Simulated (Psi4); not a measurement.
# SnClF (SMILES [F][Sn][Cl]) at MP2/def2-TZVP (core potential, sweep point 8)

What is the vertical ionisation energy of SnClF at MP2/def2-TZVP (core potential, sweep point 8)? Input form: a Python script.

Program for the calculation: Psi4 1.11.

2 further runs of the same task are left out: 2 set aside as unsound or not needed.

**1. The molecule**

SnClF: 3 atoms, total charge 0, spin state singlet. SMILES: `[F][Sn][Cl]`. The coordinates come from a PBE0-D4/def2-TZVP relaxation.

Bond lengths: F1–Sn2 1.935 Å, Sn2–Cl3 2.360 Å. Angles: F1–Sn2–Cl3 96.9°.

**2. The energy at MP2/def2-TZVP (core potential, sweep point 8)**

Contents of job.py:

```python
import psi4

psi4.set_memory(1600000000)
psi4.set_num_threads(1)
psi4.core.set_output_file('psi4.out', False)

m = psi4.geometry("""
0 1
F     -1.389600     0.223100    -0.744400
Sn     0.164300     0.898100     0.190700
Cl     1.214300    -1.186000     0.540500
symmetry c1
""")

psi4.set_options({
    'reference': 'rhf',
    'puream': True,
    'scf_type': 'pk',
    'num_frozen_docc': 10,
    'mp2_type': 'conv',
})

energy_value = psi4.energy("mp2/def2-TZVP")
print(f'mp2/def2-TZVP energy: {energy_value:.10f} Eh')
```

The run is started by

```console
python job.py
```

psi4.out, shortened:

```text
[...]
    !!!  WARNING: ECP capability is in beta. Please check occupations closely.  !!!
[...]
  Running in c1 symmetry.
[...]
  Nuclear repulsion =  163.101645758871712
[...]
  Multiplicity = 1
[...]
  Nalpha       = 24
  Nbeta        = 24
[...]
    Number of basis functions: 118
[...]
 WARNING: Atomic UHF is not converging! Try casting from a smaller basis or call Rob at CCMST.
   -------------------------
[...]
   @RHF iter   1:  -772.33723682206164   -1.94852e+00   4.79618e-03 ADIIS/DIIS
[...]
   @RHF iter  12:  -772.45122314238495   -6.59384e-12   4.88685e-09 DIIS
[...]
    Orbital Energies [Eh]
    ---------------------
    Doubly Occupied:
       1A   -104.812121     2A    -26.236687     3A    -10.541055
       4A     -8.007416     5A     -8.006721     6A     -8.006590
       7A     -5.915753     8A     -4.108028     9A     -4.101892
      10A     -4.098812    11A     -1.525854    12A     -1.375686
      13A     -1.372572    14A     -1.369037    15A     -1.362654
      16A     -1.354882    17A     -1.062361    18A     -0.673605
      19A     -0.603552    20A     -0.597427    21A     -0.540776
      22A     -0.458746    23A     -0.456872    24A     -0.392885
[...]
  @RHF Final Energy:  -772.45122314238495
   => Energetics <=
    Nuclear Repulsion Energy =            163.1016457588717117
    One-Electron Energy =               -1477.1417710674595583
    Two-Electron Energy =                 541.5889021662029563
    Total Energy =                       -772.4512231423849471
[...]
 Multipole Moments:
 ------------------------------------------------------------------------------------
     Multipole            Electronic (a.u.)      Nuclear  (a.u.)        Total (a.u.)
 ------------------------------------------------------------------------------------
 L = 1.  Multiply by 2.5417464519 to convert [e a0] to [Debye]
 Dipole X            :         -1.6825791            2.2437521            0.5611729
 Dipole Y            :         35.2354534          -33.8806926            1.3547608
 Dipole Z            :         -0.0000000            0.0000000           -0.0000000
 Magnitude           :                                                    1.4663873
[...]
	SCS-MP2 Total Energy (a.u.)        :  -773.14723703924847
	SOS-MP2 Total Energy (a.u.)        :  -773.07422668521258
	SCSN-MP2 Total Energy (a.u.)       :  -772.83671781169448
[...]
	SOS-PI-MP2 Total Energy (a.u.)     :  -773.17806060901717
[...]
	MP2 Total Energy (a.u.)            :  -773.18942382351565
[...]
```

Standard output:

```text
mp2/def2-TZVP energy: -773.1894238235 Eh
```

It took 9.6 s on 1 thread of Intel Xeon Platinum 8488C (Sapphire Rapids), shared host; peak memory 1 GiB.

**3. The doublet cation at the same level**

Contents of clfsn.py:

```python
import psi4

psi4.set_memory(1600000000)
psi4.set_num_threads(1)
psi4.set_output_file('run.log', False)

geom = psi4.geometry("""
1 2
F     -1.389600     0.223100    -0.744400
Sn     0.164300     0.898100     0.190700
Cl     1.214300    -1.186000     0.540500
symmetry c1
""")

psi4.set_options({
    'basis': 'def2-TZVP',
    'reference': 'uhf',
    'puream': True,
    'scf_type': 'pk',
    'num_frozen_docc': 10,
    'mp2_type': 'conv',
    'maxiter': 150,
})

energy_value = psi4.energy("mp2")
print(f'mp2 energy: {energy_value:.10f} Eh')
```

The run is started by

```console
python clfsn.py
```

run.log, shortened:

```text
[...]
    !!!  WARNING: ECP capability is in beta. Please check occupations closely.  !!!
[...]
  Running in c1 symmetry.
[...]
  Nuclear repulsion =  163.101645758871712
[...]
  Multiplicity = 2
[...]
  Nalpha       = 24
  Nbeta        = 23
[...]
    Number of basis functions: 118
[...]
 WARNING: Atomic UHF is not converging! Try casting from a smaller basis or call Rob at CCMST.
   -------------------------
[...]
   @UHF iter   1:  -771.96745497765119   -1.57874e+00   4.38337e-03 DIIS/ADIIS
[...]
   @UHF iter  22:  -772.08887806535813   -1.43245e-11   6.08599e-09 DIIS
[...]
   @S^2 Observed:                8.045395596E-01
[...]
  @UHF Final Energy:  -772.08887806535813
   => Energetics <=
    Nuclear Repulsion Energy =            163.1016457588717117
    One-Electron Energy =               -1464.5103922697367125
    Two-Electron Energy =                 529.3198684455069269
    Total Energy =                       -772.0888780653581307
  UHF NO Occupations:
  HONO-2 :   22  A 1.9984579
  HONO-1 :   23  A 1.9755971
[...]
 Multipole Moments:
 ------------------------------------------------------------------------------------
     Multipole            Electronic (a.u.)      Nuclear  (a.u.)        Total (a.u.)
 ------------------------------------------------------------------------------------
 L = 1.  Multiply by 2.5417464519 to convert [e a0] to [Debye]
 Dipole X            :         -1.1460616            2.2437521            1.0976905
 Dipole Y            :         35.1654905          -33.8806926            1.2847979
 Dipole Z            :         -0.0000000            0.0000000           -0.0000000
 Magnitude           :                                                    1.6898610
[...]
	SCS-MP2 Total Energy (a.u.)        :  -772.75238731367256
	SOS-MP2 Total Energy (a.u.)        :  -772.68229191612056
	SCSN-MP2 Total Energy (a.u.)       :  -772.45898176443291
[...]
	SOS-PI-MP2 Total Energy (a.u.)     :  -772.78119422458087
[...]
	MP2 Total Energy (a.u.)            :  -772.79367580031624
[...]
```

Standard output:

```text
mp2 energy: -772.7936758003 Eh
```

Run time: 13 s. Hardware: 1 thread of Intel Xeon Platinum 8488C (Sapphire Rapids), shared host; peak memory 0.99 GiB.

**4. Results**

Level: MP2/def2-TZVP (core potential, sweep point 8), 10 core orbitals frozen.

| quantity | value |
| --- | --- |
| singlet SnClF: total energy | -773.18942 Eh |
| singlet SnClF: HOMO energy (Hartree–Fock orbitals) | -10.69 eV |
| singlet SnClF: LUMO energy (Hartree–Fock orbitals) | -0.30 eV |
| singlet SnClF: HOMO–LUMO gap (Hartree–Fock orbitals) | 10.39 eV |
| singlet SnClF: correlation energy (10 core orbitals frozen) | -738.2 mEh |
| doublet cation: total energy | -772.79368 Eh |
| doublet cation: HOMO energy (Hartree–Fock orbitals) (highest over α and β) | -18.74 eV |
| doublet cation: LUMO energy (Hartree–Fock orbitals) (lowest over α and β) | -9.03 eV |
| doublet cation: correlation energy (10 core orbitals frozen) | -704.8 mEh |
| doublet cation: ⟨S²⟩ of the reference determinant | 0.805 |
| vertical ionisation energy (to the doublet cation) | 10.769 eV |

In words: Removing an electron at fixed nuclei costs 10.77 eV (1039 kJ/mol).
